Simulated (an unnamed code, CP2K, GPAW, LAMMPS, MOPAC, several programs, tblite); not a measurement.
# NaCl: cheap methods against density-functional theory, part 2 of 3

Aim: run NaCl through methods of unlike cost and see what each gets.

Several programs; a static lattice, no spin polarisation. The steps go on from the part before.

**5. GFN1-xTB (tight binding, tblite 0.8.0)**

run.py

```python
import json
from ase import Atoms
from ase.build import make_supercell
from ase.units import Bohr, GPa, Hartree
from tblite.interface import Calculator

atoms = Atoms(['Na', 'Na', 'Cl', 'Cl'],
              cell=[[4.72107502, 0.0, 0.0], [-2.36053751, 4.0885709, 0.0], [0.0, 0.0, 5.56948239]],
              scaled_positions=[[0.333333333, 0.666666667, -0.062497339], [0.666666667, 0.333333333, 0.437502661], [0.333333333, 0.666666667, 0.437497339], [0.666666667, 0.333333333, 0.937497339]],
              pbc=True)
cluster = make_supercell(atoms, [[2, 0, 0], [0, 2, 0], [0, 0, 2]])
calc = Calculator('GFN1-xTB', cluster.numbers, cluster.positions / Bohr, lattice=cluster.cell[:] / Bohr, periodic=cluster.pbc)
calc.set('temperature', 0.02 / Hartree)
calc.set('max-iter', 150)
res = calc.singlepoint()
levels = res.get('orbital-energies') * Hartree
nv = round(res.get('orbital-occupations').sum() / 2)
cells = len(cluster) // len(atoms)
out = {'energy_per_cell': res.get('energy') * Hartree / cells, 'homo': levels[nv - 1], 'lumo': levels[nv],
       'stress': (-res.get('virial') * Hartree / cluster.get_volume() / GPa).tolist(), 'charges': res.get('charges')[:len(atoms)].tolist(), 'electrons': 2 * nv / cells}
json.dump(out, open('results.json', 'w'))
for key, value in out.items():
    print(key, value)
```

Launch:

```sh
$ python run.py
```

Standard output:

```text
------------------------------------------------------------
  cycle        total energy    energy error   density error
------------------------------------------------------------
      1     -74.53435559387  -7.4418400E+01   5.4317868E-01
      2     -74.78532075527  -2.5096516E-01   3.1135148E-01
      3     -74.78473420684   5.8654843E-04   4.4871343E-02
      4     -74.79109718306  -6.3629762E-03   5.5556359E-03
      5     -74.79141244138  -3.1525832E-04   1.7270569E-03
      6     -74.79146415768  -5.1716296E-05   3.7771709E-04
      7     -74.79146620771  -2.0500372E-06   6.8802943E-06
      8     -74.79146620843  -7.1099748E-10   1.9329744E-07
------------------------------------------------------------

energy_per_cell -254.3974322907343
homo -13.454081347792355
lumo -9.515446908853034
stress [[-1.0090125060245452, 7.614213271971269e-05, 5.676047902525718e-06], [7.6142132719698e-05, -1.0089245826641557, -3.27706778807413e-06], [5.676047902519446e-06, -3.2770677880598594e-06, -1.5414489962867841]]
charges [0.579450813259808, 0.5794508157079834, -0.5794507580345112, -0.5794468645564358]
electrons 16.0
```

Hardware: 1 thread of Arm Neoverse V2, shared host.

Gap 3.94 eV; pressure -1.2 GPa. The 32 atoms of the cluster fold only a few k-points onto the zone centre, so gap and energy may not be converged in the cluster's size.

Further single points at scaled volumes (the reference cell, shape and fractional coordinates held; logs not shown):

```csv
volume (Å³/atom),"energy (meV/atom, from the lowest)"
23.65,0.5
25.26,0.0
26.88,8.4
28.49,23.2
30.10,42.8
```

A third-order Birch-Murnaghan fit gives V₀ = 24.51 Å³ an atom and B₀ = 15 GPa, with shape and fractional coordinates held.

**6. PBE/DZVP (small basis, CP2K 2026.2)**

A small atomic basis brings errors of its own in gap and pressure, and the grid adds noise to the pressure.

run.inp

```
&GLOBAL
 PROJECT run
 RUN_TYPE ENERGY_FORCE
 PRINT_LEVEL LOW
&END GLOBAL
&FORCE_EVAL
 METHOD QS
 STRESS_TENSOR ANALYTICAL
 &DFT
  BASIS_SET_FILE_NAME BASIS_MOLOPT
  POTENTIAL_FILE_NAME GTH_POTENTIALS
  &QS
   EXTRAPOLATION USE_GUESS
  &END QS
  &MGRID
   CUTOFF 700
   REL_CUTOFF 50
  &END MGRID
  &XC
   &XC_FUNCTIONAL PBE
   &END XC_FUNCTIONAL
  &END XC
  &KPOINTS
   SCHEME MONKHORST-PACK 5 5 5
   SYMMETRY F
   FULL_GRID F
  &END KPOINTS
  &SCF
   ADDED_MOS 10
   EPS_SCF 1e-6
   MAX_SCF 80
   &DIAGONALIZATION
   &END DIAGONALIZATION
   &MIXING
    METHOD BROYDEN_MIXING
    ALPHA 0.3
   &END MIXING
   &SMEAR
    METHOD FERMI_DIRAC
    ELECTRONIC_TEMPERATURE [K] 232
   &END SMEAR
   &PRINT
    &ITERATION_INFO
    &END ITERATION_INFO
   &END PRINT
  &END SCF
  &PRINT
   &BAND_STRUCTURE
    FILE_NAME bands.bs
    ADDED_MOS 6
    &KPOINT_SET
     UNITS B_VECTOR
     SPECIAL_POINT 0.00000000 0.00000000 0.00000000
     NPOINTS 0
    &END KPOINT_SET
    &KPOINT_SET
     UNITS B_VECTOR
     SPECIAL_POINT 0.50000000 0.00000000 0.00000000
     NPOINTS 0
    &END KPOINT_SET
    &KPOINT_SET
     UNITS B_VECTOR
     SPECIAL_POINT 0.33333333 0.33333333 0.00000000
     NPOINTS 0
    &END KPOINT_SET
    &KPOINT_SET
     UNITS B_VECTOR
     SPECIAL_POINT 0.00000000 0.00000000 0.50000000
     NPOINTS 0
    &END KPOINT_SET
    &KPOINT_SET
     UNITS B_VECTOR
     SPECIAL_POINT 0.50000000 0.00000000 0.50000000
     NPOINTS 0
    &END KPOINT_SET
    &KPOINT_SET
     UNITS B_VECTOR
     SPECIAL_POINT 0.33333333 0.33333333 0.50000000
     NPOINTS 0
    &END KPOINT_SET
    &KPOINT_SET
     UNITS B_VECTOR
     SPECIAL_POINT 0.25000000 0.00000000 0.00000000
     NPOINTS 0
    &END KPOINT_SET
    &KPOINT_SET
     UNITS B_VECTOR
     SPECIAL_POINT 0.00000000 0.25000000 0.00000000
     NPOINTS 0
    &END KPOINT_SET
    &KPOINT_SET
     UNITS B_VECTOR
     SPECIAL_POINT 0.00000000 0.00000000 0.25000000
     NPOINTS 0
    &END KPOINT_SET
    &KPOINT_SET
     UNITS B_VECTOR
     SPECIAL_POINT 0.25000000 0.25000000 0.00000000
     NPOINTS 0
    &END KPOINT_SET
    &KPOINT_SET
     UNITS B_VECTOR
     SPECIAL_POINT 0.25000000 0.00000000 0.25000000
     NPOINTS 0
    &END KPOINT_SET
    &KPOINT_SET
     UNITS B_VECTOR
     SPECIAL_POINT 0.00000000 0.25000000 0.25000000
     NPOINTS 0
    &END KPOINT_SET
    &KPOINT_SET
     UNITS B_VECTOR
     SPECIAL_POINT 0.25000000 0.25000000 0.25000000
     NPOINTS 0
    &END KPOINT_SET
   &END BAND_STRUCTURE
  &END PRINT
 &END DFT
 &SUBSYS
  &CELL
   A 4.72107502 0.00000000 0.00000000
   B -2.36053751 4.08857090 0.00000000
   C -0.00000000 0.00000000 5.56948239
  &END CELL
  &COORD
   SCALED
   Na 0.33333333 0.66666667 -0.06249734
   Na 0.66666667 0.33333333 0.43750266
   Cl 0.33333333 0.66666667 0.43749734
   Cl 0.66666667 0.33333333 0.93749734
  &END COORD
  &KIND Na
   BASIS_SET DZVP-MOLOPT-SR-GTH
   POTENTIAL GTH-PBE
  &END KIND
  &KIND Cl
   BASIS_SET DZVP-MOLOPT-SR-GTH
   POTENTIAL GTH-PBE
  &END KIND
 &END SUBSYS
 &PRINT
  &STRESS_TENSOR
  &END STRESS_TENSOR
  &FORCES
  &END FORCES
 &END PRINT
&END FORCE_EVAL
```

Launch:

```sh
$ cp2k.psmp -i run.inp
```

Standard output (excerpt; [...] marks lines left out):

```text
[...]
 CP2K| version string:                                       CP2K version 2026.2
[...]
                             - Atoms:                                          4
[...]
                             - Spherical basis functions:                     44
[...]
 Number of electrons:                                                         32
[...]
  *** SCF run converged in    11 steps ***
[...]
  Overlap energy of the core charge distribution:               0.00000000000000
  Self energy of the core charge distribution:               -321.31284819122220
  Core Hamiltonian energy:                                     84.25391853418185
  Hartree energy:                                             131.54985766777097
  Exchange-correlation energy:                                -20.33052640551744
  Electronic entropic energy:                                  -0.00000000000000
  Fermi energy:                                                 0.06452251547136
  Total energy:                                              -125.83959839478682
  Total energy (extrapolated to T->0):                       -125.83959839478682
[...]
 ENERGY| Total FORCE_EVAL ( QS ) energy [hartree]           -125.839599499516609
[...]
```

Gap 4.79 eV; pressure 1.1 GPa.

Further single points at scaled volumes (the reference cell, shape and fractional coordinates held; logs not shown):

```
volume (Å³/atom)  energy (meV/atom, from the lowest)
           23.65                                58.9
           25.26                                19.1
           26.88                                 0.0
           28.49                                 2.3
           30.10                                 9.0
```

No fit is made from these points.

**7. coarse PBE (low cutoff and mesh, the unnamed code)**

input.yaml

```yaml
crystal:
  lattice:
    - [4.7210750178, 0.0, 0.0]
    - [-2.3605375089, 4.0885708986, 0.0]
    - [0.0, 0.0, 5.5694823948]
  atoms:
    - { symbol: Na, position: [0.3333333333, 0.6666666667, -0.0624973391] }
    - { symbol: Na, position: [0.6666666667, 0.3333333333, 0.4375026609] }
    - { symbol: Cl, position: [0.3333333333, 0.6666666667, 0.4374973391] }
    - { symbol: Cl, position: [0.6666666667, 0.3333333333, 0.9374973391] }
kpoints:
  mp_grid: { grid: [3, 3, 2] }
  band_path:
    path:
      - [0.0, 0.0, 0.0]
      - [0.5, 0.0, 0.0]
      - [0.3333333333, 0.3333333333, 0.0]
      - [0.0, 0.0, 0.5]
      - [0.5, 0.0, 0.5]
      - [0.3333333333, 0.3333333333, 0.5]
    npoints: 1
hamiltonian:
  xc: pbe
scf:
  occupations: { method: fermi_dirac, width: 0.02 }
  n_extra_bands: 5
output:
  forces: true
  stress: true
  eigenvalues: true
basis:
  ecutwfc: 260
```

Launch:

```sh
$ dft run input.yaml --threads 2 --pin off --max-ram 2764MiB --backend cpu --events-out ev --progress --plain --runs-dir out
```

Standard output:

```text
Warning: the atoms were moved onto the symmetric positions of the space group found under crystal.symmetry.tolerance 1.0e-5 (fractional; no operation is sought that the atoms, as they stand in a round, miss by more than twice it, and no atom is moved by as much as it), and the run uses the moved positions. Before a round's move an operation carried an atom to 2.96e-5 Å from where it should land, the largest such distance. Atom 0 (counting from 0) moved farthest, by 1.48e-5 Å; the longest move in fractions of the cell, of whichever atom, is 0.26 of the tolerance, in 1 round. To run the atoms as typed, lower crystal.symmetry.tolerance until the operations that they miss are no longer found, or set crystal.symmetry.detect: false (a key that needs symmetry detection or time reversal refuses this as the deck is read). The positions used, in the order of the run's atom list: position: [0.3333333333333333, 0.6666666666666666, -0.0625]; position: [0.6666666666666666, 0.3333333333333333, 0.4375]; position: [0.3333333333333333, 0.6666666666666666, 0.4375]; position: [0.6666666666666666, 0.3333333333333333, 0.9375]; The lattice was moved too: crystal.lattice keeps the space group found at crystal.symmetry.tolerance 1.0e-5 only nearly: the operation that it misses by the most changes a squared length by the fraction 5.56e-12. The run uses the lattice that is a stretch of the typed one, with no rotation, onto the one that keeps every operation to a double's rounding (on a very oblique basis the stretch itself rounds by more); the deck's lattice vector that moved farthest moved by 7.58e-12 Å. To run the lattice as typed, set crystal.symmetry.detect: false, as for the atoms. crystal.lattice made exact, in Å and degrees: [[4.721075017807579, 0.0, 0.0], [-2.3605375089037897, 4.088570898593435, 0.0], [0.0, 0.0, 5.5694823948]]. Pasted over the deck's crystal.lattice, beside positions in fractional coordinates, it runs the same cell (given as lengths and angles, that cell in the form's own orientation, a rigid turn of the misfit's size from the one run here, for which a checkpoint.post_process_only pass over this run's state can be refused: where this run relaxes nothing, give such a pass this deck's own crystal.lattice, as typed; behind a relaxation, as crystal.lattice, the state's own cell, identity.cell in its checkpoint.json), and a matrix so pasted ends this notice, except on a very skew basis of the lattice, where the rounding of the pasted numbers themselves can read as a misfit: the cell is then moved again, and that move is told again. The lattice as run is in this notice's lattice.as_run_ang field (Run.prep()["deck_notices"] in Python, the deck_notice line of an events file, deck_notices of dft run --dry-run=json, or deck_notices in record.json in the deck's checkpoint.write directory).
Warning: basis.ecutwfc = 260 eV is below the records' recommended 420 eV, and the density's cutoff is lower with it unless basis.ecutrho_ratio is high enough to keep the records' density cutoff: compare with a run at a higher cutoff
Warning: RAYON_NUM_THREADS=2 ignored (pool sized by the plan → 2); use --threads N
scf.n_extra_bands = 5 over 16 filled bands (N_el = 32.0): the run solves 21 bands
Engine: dft, aarch64-unknown-linux-gnu
Pseudopotentials: kind: paw
Pseudopotential: Na, paw, valence charge 9, recommended cutoff 420 eV (normal), Na.paw
Pseudopotential: Cl, paw, valence charge 7, recommended cutoff 420 eV (normal), Cl.paw
Functional definition: PBE
  parameter kappa = 0.804
  parameter beta = 0.06672455060314922
  exchange = pbe_x(kappa = kappa, mu = beta*pi^2/3)
  correlation = pbe_c(beta = beta)
Crystal: 4 atoms, lattice volume = 107.505 Å³
Basis set: ecut = 260 eV, 1023 PW (Γ), exchange–correlation on 50×50×60 points (8 copies of the dense FFT grid, shifted against one another)
Bands: 21, of which v1, the nominal top of the filled ones, is band 16 counted from 1 (15 counted from 0)
Symmetry: 24 space group operations
Space group: P63/mmc (ITA 194), of the structure as read, at distance tolerance 4.8e-5 Å
k-points: 6 of 18
Non-local potential: Na, projectors of the file, l = 0: 3, l = 1: 2, l = 2: 1
Non-local potential: Cl, projectors of the file, l = 0: 2, l = 1: 2, l = 2: 2
PAW form: soft (Blöchl's): semilocal exchange-correlation on the pseudo side does not see the compensation charge
PAW one-centre angular grid: Na, 110 points (default); XC on 64 Gauss nodes
PAW one-centre angular grid: Cl, 110 points (default); XC on 64 Gauss nodes
Initial density: superposition of atomic densities (neutral atoms: chi_scale 0, normalization atom), corrected by the library's trained network
Initial wavefunctions: pseudopotential atomic-orbital guess
Functional: x = pbe(κ = 0.804, μ = 0.2195149727645171), c = pbe(β = 0.06672455060314922)
SCF iter   1: F=—  HF=-5138.343863 eV  |F-HF|=—  |Δ(HF+E_count)|=         —  Δρ=6.92e-3  dr2=1.11e-2  ethr=1.77e-3  ⟨swp⟩=6.2  Hψ=572  notcnv=0
preconditioner: auto → Resta (q_TF=auto, 2.229 Å⁻¹)  ε∞=1.9  [insulator: Δε(μ)=4.826 eV  Ē_g=19.682 eV  σ=0.020 eV  W_gap=1.00  n_scr=20 (ndim 8)  ℏωp=19.0 eV  f_vac=0.210  D(μ)=0.00/eV (n_scr^D=0)  ε∞_Penn≈1.9]
SCF iter   2: F=—  HF=-5138.335843 eV  |F-HF|=—  |Δ(HF+E_count)|=   8.02e-3  Δρ=2.46e-3  dr2=1.18e-3  ethr=3.47e-5  ⟨swp⟩=2.0  Hψ=294  notcnv=0  defer=6
SCF iter   3: F=—  HF=-5138.336397 eV  |F-HF|=—  |Δ(HF+E_count)|=   5.53e-4  Δρ=6.74e-4  dr2=1.42e-4  ethr=3.69e-6  ⟨swp⟩=2.0  Hψ=232  notcnv=0  defer=6
SCF iter   4: F=—  HF=-5138.336489 eV  |F-HF|=—  |Δ(HF+E_count)|=   9.19e-5  Δρ=3.91e-5  dr2=1.94e-6  ethr=4.45e-7  ⟨swp⟩=2.8  Hψ=214  notcnv=0  defer=6
SCF iter   5: F=—  HF=-5138.335692 eV  |F-HF|=—  |Δ(HF+E_count)|=   7.97e-4  Δρ=3.79e-5  dr2=1.04e-6  ethr=6.07e-9  ⟨swp⟩=2.0  Hψ=216  notcnv=0  defer=6
SCF iter   6: F=-5138.335692 eV  HF=-5138.335692 eV  |F-HF|=8.32e-8  |Δ(HF+E_count)|=   3.26e-7  Δρ=1.01e-5  dr2=7.99e-8  ethr=3.13e-10  ⟨swp⟩=5.0  Hψ=544  notcnv=0
SCF 1 converged in 6 iterations: F = -5138.335692 eV  dr2 = 7.99e-8
NSCF: frozen V_eff on 6 k-points
SCF converged after 6 iterations
Free energy (F): -5138.335692 eV
Harris-Foulkes:  -5138.335692 eV  (|F-HF|=8.32e-8)
Internal energy: -5138.335692 eV  (E = F + TS)
E sigma→0 (E₀):  -5138.335692 eV
Fermi energy:    2.264922 eV
--- Per-component energies (eV) ---
  E_band       = -512.401707
  E_kinetic    = 570.736583
  E_local      = -3418.178343  (includes V_loc(G=0)·N_el)
  E_nonlocal   = 283.860905
  E_hartree    = 1237.469633
  E_xc         = -294.972532
  E_vxc        = -347.797080  (∫ρ·V_xc dr)
  E_paw        = -1845.724302  (= ΣΔE_a)
  E_vpaw       = -75.957249  (= ΣTr[D̂ρ^β])
  E_aug_tail   = -0.002918  (compensation charges beyond the density's cutoff)
  E_ewald      = -1671.524719
  E_smearing   = -0.000000  (= −TS)
  E_closure    = 0.000000  (closes the sum)
  Σ components = -5138.335692   (vs F -5138.335692, Δ=0.00e0)
--- Forces (eV/Å), atoms counted from 1 ---
  atom   1  Na    -0.00000000     0.00000000     0.00000000
  atom   2  Na    -0.00000000    -0.00000000     0.00000000
  atom   3  Cl     0.00000000     0.00000000     0.00000000
  atom   4  Cl     0.00000000    -0.00000000     0.00000000
  max |Σ_I F_I| component: 9.25e-18 eV/Å
--- Stress (GPa, compression-positive) ---
        0.701588       0.000000      -0.000000
        0.000000       0.701588       0.000000
       -0.000000       0.000000       0.904310
  P = ⅓ Tr σ = 0.7692 GPa (7.692 kbar)
--- Band table (eV; the first three rows and the last of 6) ---
  k-point 0: bands = ["-49.2796", "-49.2788", "-21.1928", "-21.1928", "-21.1871", "-21.1654", "-21.1654", "-21.1592", "-12.7080", "-12.3528", "-1.6349", "-0.9381", "-0.9381", "-0.4690", "-0.4690", "-0.1516", "4.6814", "7.4907", "9.5984", "9.5984", "10.7052"]
  k-point 1: bands = ["-49.2788", "-49.2788", "-21.1773", "-21.1773", "-21.1773", "-21.1773", "-21.1671", "-21.1671", "-12.5167", "-12.5167", "-1.1180", "-1.1180", "-0.7111", "-0.7111", "-0.7111", "-0.7111", "6.4701", "6.4701", "9.4847", "9.4847", "9.4847"]
  k-point 2: bands = ["-49.2793", "-49.2790", "-21.1899", "-21.1848", "-21.1835", "-21.1768", "-21.1704", "-21.1647", "-12.5949", "-12.3894", "-1.3277", "-1.3240", "-1.1123", "-0.8525", "-0.4770", "-0.3943", "6.2978", "7.8469", "8.7318", "8.9949", "9.8026"]
  k-point 5: bands = ["-49.2799", "-49.2799", "-21.2023", "-21.2023", "-21.1869", "-21.1869", "-21.1683", "-21.1683", "-12.4526", "-12.4526", "-1.6899", "-1.6899", "-1.0345", "-1.0345", "-0.2863", "-0.2863", "7.9169", "7.9169", "8.6549", "8.6549", "9.9926"]
```

Run time: 0.49 s. Hardware: 2 threads of Arm Neoverse V2, shared host; peak memory 0.24 GiB.

Gap 4.83 eV; pressure 0.8 GPa.

Further single points at scaled volumes (the reference cell, shape and fractional coordinates held; logs not shown):

```csv
volume (Å³/atom),"energy (meV/atom, from the lowest)"
24.73,30.8
25.80,10.2
26.88,0.0
27.95,3.1
29.03,0.6
30.10,4.2
```

No fit is made from these points.

(Continued in part 3 of 3.)
